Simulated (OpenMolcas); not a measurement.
**Re⁴⁺ among point charges: CASSCF and CASPT2 levels and susceptibility**

How does a field of 6 point charges split the states of Re⁴⁺, and what χT follows?

The numbers are computed with OpenMolcas 26.06 (state-averaged CASSCF and CASPT2, spin-orbit coupling by RASSI with atomic mean-field integrals), except any that are marked as measured or tabulated.

### Step 1. The atom as given

| Quantity | Value |
| --- | --- |
| Species | Re⁴⁺ (rhenium, Z = 75, 71 electrons) |
| Basis | ANO-RCC-VTZP [8s7p5d3f2g1h], 104 functions |
| Scalar Hamiltonian | DKH2, point nucleus |
| Inactive shells | 1s 2s 2p 3s 3p 3d 4s 4p 4d 4f 5s 5p |
| Active space | 3 electrons in 5 orbitals (5d) |
| Some configurations of this space | 5d³ |
| Orbitals | optimised for each spin and parity, averaged over all roots |

The outer shells:

5d3
```
5d [↑ ][↑ ][↑ ][  ][  ]
```

The ion sits among 6 point charges of -1.36 e arranged as a tetragonal octahedron (D4h), 2.26 Å from the ion, with the axial distance 2.644 Å.

The work runs as a chain of OpenMolcas steps in one folder; each step below is one input file. Labels, J, g values, rates, χT and fits are worked out afterwards by a script from the matrices that RASSI stores. The input lists half of the charges; inversion (Group=XYZ) makes the rest.

### Step 2. Basis and integrals

Input file a.inp:

```
&GATEWAY
Coord
1

Re 0.0 0.0 0.0
Basis=ANO-RCC-VTZP
Group=XYZ
NoMove
AngMom=0.0 0.0 0.0
AMFI
XField
3 Angstrom 0
2.260000 0.000000 0.000000 -1.360000
0.000000 2.260000 0.000000 -1.360000
0.000000 0.000000 2.644200 -1.360000
&SEWARD
```

Run with:

```
$ OMP_NUM_THREADS=1 MOLCAS_MEM=1689 MOLCAS_PROJECT=a pymolcas a.inp > a.log
```

The program printed:

```text
Basis set label: RE.ANO-RCC...8S7P5D3F2G1H.

      Electronic valence basis set:
      ------------------
      Associated Effective Charge  75.000000 au
      Associated Actual Charge     75.000000 au
      Nuclear Model: Point charge

      Shell  nPrim  nBasis  Cartesian Spherical Contaminant
         s      24       8        X
         p      21       7        X
         d      15       5                 X
         f      11       3                 X
         g       4       2                 X
         h       2       1                 X
                  Relativistic Douglas-Kroll-Hess integrals:
                    - DKH order of Hamiltonian: 2
                    - DKH order of Properties : 0
                  Atomic mean-field integrals
```

### Step 3. Reference wave functions, quartets of even parity, 10 roots

Input file a.inp:

```
&RASSCF
FileOrb=start.orb
Symmetry=1
Spin=4
nActEl=3 0 0
Inactive=15 19
Ras2=5 0
CIRoot=10 10 1
SDav=10
CIMx=300
Iter=120 100
PrWF=0.3
OrbListing=Nothing
MaxOrb=0
>>> COPY $Project.JobIph JOB001
```

start.orb holds the contracted functions of the basis, ordered by shell, or the orbitals of the step before.

The program printed, shortened:

```text
[...]
      Number of active orbitals                  5
[...]
      Spin quantum number                      1.5
[...]
      Active orbitals                            5   0
[...]
      Number of CSFs                            10
      Number of root(s) required                10
[...]
      Convergence after 11 iterations
[...]
      Natural orbitals and occupation numbers for root  1
      sym 1:   1.000000   1.000000  -0.000000   1.000000   0.000000
      Natural orbitals and occupation numbers for root  2
      sym 1:   0.892265   0.107735   0.107735   0.892265   1.000000
      Natural orbitals and occupation numbers for root  3
      sym 1:   1.000000   0.892265   0.107735   0.107735   0.892265
::    RASSCF root number  1 Total energy: -16680.65881914
::    RASSCF root number  2 Total energy: -16680.64652082
::    RASSCF root number  3 Total energy: -16680.64652082
[...]
::    RASSCF root number  7 Total energy: -16680.62796334
::    RASSCF root number  8 Total energy: -16680.58643434
::    RASSCF root number  9 Total energy: -16680.57217996
::    RASSCF root number 10 Total energy: -16680.57217996
```

### Step 4. Reference wave functions, doublets of even parity, 40 roots

Input file a.inp:

```
&RASSCF
FileOrb=start.orb
Symmetry=1
Spin=2
nActEl=3 0 0
Inactive=15 19
Ras2=5 0
CIRoot=40 40 1
SDav=40
CIMx=300
Iter=120 100
PrWF=0.3
OrbListing=Nothing
MaxOrb=0
>>> COPY $Project.JobIph JOB002
```

Run with:

```
$ OMP_NUM_THREADS=1 MOLCAS_MEM=1689 MOLCAS_PROJECT=a pymolcas a.inp > a.log
```

The program printed, shortened:

```text
[...]
      Number of active orbitals                  5
[...]
      Spin quantum number                      0.5
[...]
      Active orbitals                            5   0
[...]
      Number of CSFs                            40
      Number of root(s) required                40
[...]
      Convergence after  7 iterations
[...]
      Natural orbitals and occupation numbers for root  1
      sym 1:   0.847363   0.972618   0.154481   0.972618   0.052921
      Natural orbitals and occupation numbers for root  2
      sym 1:   0.497095   0.880765   0.051433   1.395061   0.175647
      Natural orbitals and occupation numbers for root  3
      sym 1:   0.497095   1.395061   0.175647   0.880765   0.051433
::    RASSCF root number  1 Total energy: -16680.58945410
::    RASSCF root number  2 Total energy: -16680.58848370
::    RASSCF root number  3 Total energy: -16680.58848370
[...]
::    RASSCF root number 27 Total energy: -16680.53023892
::    RASSCF root number 28 Total energy: -16680.52595681
::    RASSCF root number 29 Total energy: -16680.50253967
::    RASSCF root number 30 Total energy: -16680.49953692
```

### Step 5. RASSI: spin-orbit coupling between the states

Input file a.inp:

```
&RASSI
NrOfJobIphs=2 10 40
1 2 3 4 5 6 7 8 9 10
1 2 3 4 5 6 7 8 9 10 11 12 13 14 15 16 17 18 19 20 21 22 23 24 25 26 27
28 29 30 31 32 33 34 35 36 37 38 39 40
IphNames
JOB001
JOB002
EJob
SpinOrbit
DIPRint=1.0
SOCoupling=1000.0
Subsets=2
Property=9
'ANGMOM' 1 'ANGMOM' 2 'ANGMOM' 3 'MLTPL  1' 1 'MLTPL  1' 2 'MLTPL  1' 3
'AMFI' 1 'AMFI' 2 'AMFI' 3
SOProperty=3
'ANGMOM' 1 'ANGMOM' 2 'ANGMOM' 3
```

The program printed:

```text
SPIN-FREE ENERGIES:
  (Shifted by EMIN (a.u.) =     -16680.6588191406)

 SF State       Relative EMIN(au)   Rel lowest level(eV)    D:o, cm**(-1)      L_eff

     1             0.0000000000        0.0000000000              0.0000         3.0
     2             0.0122983186        0.3346542974           2699.1689         3.0
     3             0.0122983186        0.3346542974           2699.1689         3.0
     4             0.0210785507        0.5735765843           4626.2071         3.0
     5             0.0245919380        0.6691807231           5397.3065         2.7
     6             0.0308558055        0.8396292412           6772.0665         3.0
     7             0.0308558055        0.8396292412           6772.0665         3.0
    11             0.0693650390        1.8875188671          15223.8664         4.0
    12             0.0703354453        1.9139249694          15436.8459         4.0
    13             0.0703354453        1.9139249694          15436.8459         4.0
    14             0.0705838969        1.9206856819          15491.3748         4.1
    15             0.0722864202        1.9670137017          15865.0354         4.1
     8             0.0723847974        1.9696906816          15886.6267         1.5
    16             0.0792506585        2.1565202783          17393.5091         4.0
    17             0.0807242334        2.1966182943          17716.9214         4.0
    18             0.0807242334        2.1966182943          17716.9214         4.0
    19             0.0823905163        2.2419601613          18082.6282         4.1
    20             0.0858098399        2.3350046985          18833.0830         4.0
    21             0.0858098399        2.3350046985          18833.0830         4.0
    10             0.0866391848        2.3575723228          19015.1032         1.1
     9             0.0866391848        2.3575723228          19015.1032         1.1
    22             0.0886881724        2.4133281147          19464.8039         4.8
    23             0.0888069224        2.4165594663          19490.8666         4.3
    24             0.0961765681        2.6170977428          21108.3168         3.8
    25             0.1002601297        2.7282171152          22004.5550         3.4
    26             0.1002601297        2.7282171152          22004.5550         3.4
    27             0.1033504014        2.8123076913          22682.7912         1.7
    28             0.1055706410        2.8727234898          23170.0775         3.8
    29             0.1084144392        2.9501071785          23794.2191         4.2
    30             0.1084144392        2.9501071785          23794.2191         4.2
    31             0.1085324152        2.9533174714          23820.1118         3.0
    32             0.1098594414        2.9894276939          24111.3604         4.6
    33             0.1098594414        2.9894276939          24111.3604         4.6
    34             0.1185946886        3.2271258776          26028.5256         3.6
    35             0.1186293957        3.2280703075          26036.1429         4.8
    36             0.1285802248        3.4988461615          28220.0974         3.4
    37             0.1285802248        3.4988461615          28220.0974         3.4
    38             0.1328623320        3.6153682340          29159.9113         3.7
    39             0.1562794750        4.2525811568          34299.3802         2.9
    40             0.1592822208        4.3342900324          34958.4067         3.0
Eigenvalues of complex Hamiltonian:
   -----------------------------------
  (Shifted by EMIN (a.u.) =     -16680.6588191406)

 SO State       Relative EMIN(au)   Rel lowest level(eV)    D:o, cm**(-1)     J-value

     1            -0.0316295131        0.0000000000              0.0000         1.0
     2            -0.0316295131        0.0000000000              0.0000         1.0
     3            -0.0273980673        0.1151435068            928.6950         1.6
     4            -0.0273980673        0.1151435068            928.6950         1.6
     5            -0.0094758242        0.6028325863           4862.1727         1.7
     6            -0.0094758242        0.6028325863           4862.1727         1.7
     7            -0.0060349064        0.6964647277           5617.3669         2.4
     8            -0.0060349064        0.6964647277           5617.3669         2.4
     9            -0.0015448657        0.8186449617           6602.8169         1.8
    10            -0.0015448657        0.8186449617           6602.8169         1.8
    11             0.0089377307        1.1038909398           8903.4809         3.1
    12             0.0089377307        1.1038909398           8903.4809         3.1
    13             0.0110895082        1.1624437887           9375.7415         2.6
    14             0.0110895082        1.1624437887           9375.7415         2.6
    15             0.0149577766        1.2677047357          10224.7282         2.4
    16             0.0149577766        1.2677047357          10224.7282         2.4
    17             0.0166002213        1.3123979316          10585.2032         2.8
    18             0.0166002213        1.3123979316          10585.2032         2.8
    19             0.0257956545        1.5626184154          12603.3675         3.4
    20             0.0257956545        1.5626184154          12603.3675         3.4
    21             0.0280553707        1.6241084263          13099.3179         3.6
    22             0.0280553707        1.6241084263          13099.3179         3.6
    23             0.0307273725        1.6968172997          13685.7545         3.0
    24             0.0307273725        1.6968172997          13685.7545         3.0
    25             0.0325949880        1.7476377062          14095.6487         3.7
    26             0.0325949880        1.7476377062          14095.6487         3.7
    27             0.0347910325        1.8073951220          14577.6248         2.9
    28             0.0347910325        1.8073951220          14577.6248         2.9
    29             0.0466293704        2.1295327069          17175.8396         2.3
    30             0.0466293704        2.1295327069          17175.8396         2.3
    31             0.0488702207        2.1905093494          17667.6494         2.1
    32             0.0488702207        2.1905093494          17667.6494         2.1
    33             0.0522121681        2.2814483700          18401.1221         1.9
    34             0.0522121681        2.2814483700          18401.1221         1.9
    35             0.0611390180        2.5243603318          20360.3392         2.9
    36             0.0611390180        2.5243603318          20360.3392         2.9
    37             0.0612968431        2.5286549722          20394.9778         3.6
    38             0.0612968431        2.5286549722          20394.9778         3.6
    39             0.0668263602        2.6791207957          21608.5665         2.8
    40             0.0668263602        2.6791207957          21608.5665         2.8
    41             0.0669979845        2.6837909311          21646.2337         3.6
Weights of the five most important spin-orbit-free states for each spin-orbit state.

 SO State  Total energy (au)           Spin-free states, spin, and weights
 -------------------------------------------------------------------------------------------------------
    1        -0.031630       1 1.5  0.3221    2 1.5  0.2102    3 1.5  0.2102    4 1.5  0.0551    6 1.5  0.0378
    2        -0.031630       1 1.5  0.3221    2 1.5  0.2102    3 1.5  0.2102    4 1.5  0.0551    6 1.5  0.0378
    3        -0.027398       1 1.5  0.4167    4 1.5  0.1476    5 1.5  0.0797    3 1.5  0.0746    2 1.5  0.0746
    4        -0.027398       1 1.5  0.4167    4 1.5  0.1476    5 1.5  0.0797    3 1.5  0.0746    2 1.5  0.0746
    5        -0.009476       3 1.5  0.2726    2 1.5  0.2726    1 1.5  0.1876    6 1.5  0.0758    7 1.5  0.0758
    6        -0.009476       3 1.5  0.2726    2 1.5  0.2726    1 1.5  0.1876    6 1.5  0.0758    7 1.5  0.0758
    7        -0.006035       5 1.5  0.2300    1 1.5  0.2097    3 1.5  0.1296    2 1.5  0.1296    7 1.5  0.0963
    8        -0.006035       5 1.5  0.2300    1 1.5  0.2097    2 1.5  0.1296    3 1.5  0.1296    7 1.5  0.0963
    9        -0.001545       4 1.5  0.2941    5 1.5  0.1575    7 1.5  0.1399    6 1.5  0.1399    3 1.5  0.1027
   10        -0.001545       4 1.5  0.2941    5 1.5  0.1575    7 1.5  0.1399    6 1.5  0.1399    3 1.5  0.1027
   11         0.008938       1 1.5  0.3523    5 1.5  0.1796    2 1.5  0.1548    3 1.5  0.1548    6 1.5  0.0268
   12         0.008938       1 1.5  0.3523    5 1.5  0.1796    2 1.5  0.1548    3 1.5  0.1548    6 1.5  0.0268
```

These steps took 12 s in all on 1 thread of Arm Neoverse V2, shared host.

States without spin-orbit coupling:

| state | degeneracy | E (cm-1) | free-ion L (%) |
| --- | --- | --- | --- |
| 4B1 | 1 | 0 | F (100) |
| 4E | 2 | 2699 | F (98) |
| 4B2 | 1 | 4626 | F (100) |
| 4A2 | 1 | 5397 | F (82) |
| 4E | 2 | 6772 | F (100) |
| 2A1 | 1 | 15224 | G (79) |
| 2E | 2 | 15437 | G (64) |
| 2B1 | 1 | 15491 | G (77) |
| 2A2 | 1 | 15865 | G (61) |
| 4A2 | 1 | 15887 | P (82) |
| 2A1 | 1 | 17394 | G (98) |
| 2E | 2 | 17717 | G (81) |
| 2B2 | 1 | 18083 | G (75) |
| 2E | 2 | 18833 | H (50) |
| 4E | 2 | 19015 | P (98) |
| 2A2 | 1 | 19465 | H (81) |
| 2B2 | 1 | 19491 | H (56) |
| 2B1 | 1 | 21108 | H (50) |
| 2E | 2 | 22005 | P (51) |
| 2A2 | 1 | 22683 | P (84) |
| 2A1 | 1 | 23170 | H (51) |
| 2E | 2 | 23794 | H (61) |
| 2B2 | 1 | 23820 | D (74) |
| 2E | 2 | 24111 | H (75) |

With spin-orbit coupling:

```
E (cm-1)  Degeneracy  Label  2S+1               g
     0.0           2   E3/2     4  0.72 1.07 1.07
   928.7           2   E1/2     4  0.97 0.97 1.15
    4862           2   E3/2     4  2.14 2.85 2.85
    5617           2   E1/2     4  1.72 3.26 3.26
    6603           2   E3/2     4  0.35 1.30 1.30
    8903           2   E3/2     4  0.23 4.19 4.19
    9376           2   E1/2     4  2.69 2.69 3.43
   10225           2   E1/2     4  1.73 1.73 3.61
   10585           2   E3/2     4  0.96 2.99 2.99
   12603           2   E1/2     4  3.25 3.37 3.37
   13099           2   E3/2     4  0.11 4.12 4.12
   13686           2   E1/2     4  1.36 1.79 1.79
   14096           2   E3/2     4  3.02 4.33 4.33
   14578           2   E1/2     4  3.64 3.64 6.21
   17176           2   E3/2     4  0.53 0.53 4.01
   17668           2   E1/2     4  0.77 0.77 0.77
   18401           2   E1/2     2  0.77 0.77 2.46
   20360           2   E1/2     2  1.17 1.17 2.84
   20395           2   E3/2     2  2.22 2.82 2.82
   21609           2   E1/2     2  1.10 1.10 1.66
   21646           2   E3/2     2  0.35 3.85 3.85
   21890           2   E1/2     2  1.35 3.60 3.60
   22612           2   E3/2     2  1.52 1.52 2.46
   23635           2   E3/2     2  0.18 0.18 1.78
```

The table of states holds 24 of 37 computed; the rest, higher up, is left out. Principal g values are given for doublets only; a zero marks a field direction without first-order Zeeman splitting.

Powder χT (cm³ K/mol): 0.09 at 2 K, 0.09 at 5 K, 0.09 at 10 K, 0.09 at 20 K, 0.09 at 50 K, 0.10 at 100 K, 0.10 at 150 K, 0.11 at 200 K, 0.11 at 250 K, 0.12 at 300 K.

Orbitals of the lowest block (energies include the constant potential of the surroundings):

| shell | space | energy (hartree) | mean occupation | ⟨r²⟩ (bohr²) |
| --- | --- | --- | --- | --- |
| 1s | inactive | -2642.7628 | 2.000 | 0.000416 |
| 2s | inactive | -463.6659 | 2.000 | 0.00679 |
| 2p | inactive | -406.3143 | 6.000 | 0.00563 |
| 3s | inactive | -109.5660 | 2.000 | 0.0443 |
| 3p | inactive | -92.2389 | 6.000 | 0.0450 |
| 3d | inactive | -71.7356 | 10.000 | 0.0377 |
| 4s | inactive | -23.9566 | 2.000 | 0.220 |
| 4p | inactive | -18.1383 | 6.000 | 0.248 |
| 4d | inactive | -10.5280 | 10.000 | 0.290 |
| 4f | inactive | -2.0554 | 14.000 | 0.401 |
| 5s | inactive | -3.5060 | 2.000 | 1.22 |
| 5p | inactive | -1.8933 | 6.000 | 1.59 |
| 5d | RAS2 |  | 3.000 | 2.93 |

(Part 1 of 2 ends here.)
